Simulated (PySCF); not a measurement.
**Zn2S: structure of the triplet**

Aim: relax Zn2S as a triplet from a hand-made linear geometry, check by its vibrations whether the end is a minimum, and collect its spectrum and constants.

Program: PySCF 2.14.0. Level of theory: PBE0, basis S def2-SVP, Zn def2-SVP, no relativity, density fitting. These are calculated values, not measurements.

## (1) The starting structure

3 atoms, charge 0, spin multiplicity 3.

Bond lengths: S1–Zn2 2.210 Å, S1–Zn3 2.210 Å. Angles: Zn2–S1–Zn3 180.0°.

Coordinates in bohr (charge 0 multiplicity 3):
```
S     0.0000    0.0000    0.0000
Zn    0.0000    0.0000    4.1763
Zn    0.0000    0.0000   -4.1763
```

## (2) Relaxing the triplet from the linear start

The steps below are one call of a driver around PySCF. For each, scf.py gives the equivalent set-up of the SCF; relaxations use the driver's own optimiser. Before each start the driver seeks the lowest SCF state from one or more starting densities and follows internal instabilities, so scf.py alone need not reach the same state.

The program finds D∞h symmetry in the start, which this walk keeps.

Contents of scf.py:

```python
from pyscf import gto, scf, dft
mol = gto.M(atom='''
S      0.000000     0.000000     0.000000
Zn     0.000000     0.000000     2.210000
Zn     0.000000     0.000000    -2.210000''',
    basis={'S': 'def2-SVP', 'Zn': 'def2-SVP'},
    charge=0, spin=2)
mf = dft.UKS(mol, xc='PBE0')
mf.grids.atom_grid = (50, 194)
aux = {'S': 'def2-universal-JKFIT', 'Zn': 'def2-universal-JKFIT'}
mf = mf.density_fit(auxbasis=aux)
mf.kernel()
```

The runs that follow: Hessian and properties; Downhill along the imaginary mode; Vibrations and properties at this point.

What does the calculation give? Wanted: minimum; geometry; wavenumbers; dipole moment; highest occupied, lowest empty level; polar-tensor charge of S1; zero-point energy; atomisation energy; ⟨S²⟩.

**Answer**, as computed:

```
                                          quantity                             value
                                           minimum                      triplet, C2v
                                          geometry  S–Zn 2.236 Å (×2); Zn–S–Zn 91.1°
                                wavenumbers (cm⁻¹)       62 (a1), 334 (b2), 341 (a1)
                                     dipole moment                            2.48 D
highest occupied, lowest empty level (either spin)                   -5.21, -2.85 eV
                         polar-tensor charge of S1                           -0.62 e
                                 zero-point energy                        4.4 kJ/mol
                               entropy at 298.15 K                   318.6 J/(mol K)
         atomisation energy (no zero-point energy)                        263 kJ/mol
                                              ⟨S²⟩                             2.007
```

**Reading.** The linear start (D∞h) ends in a minimum of C2v symmetry, after a first stop at a second-order saddle point 71.8 kJ/mol higher, from which it was pushed off along an imaginary mode. In the infrared the band at 334 cm⁻¹ (b2) leads. Other starts or spin states, not run here, may lie lower. The soft modes, below some 90 cm⁻¹, carry numerical noise of tens of cm⁻¹, and the entropy with them. One determinant may miss the lowest occupation of an open d or f shell.

Cost: 4 of the runs behind this (PySCF; inputs of 3 atoms) took 6.1 to 19 s of wall time each, on 4 threads (processor not recorded).
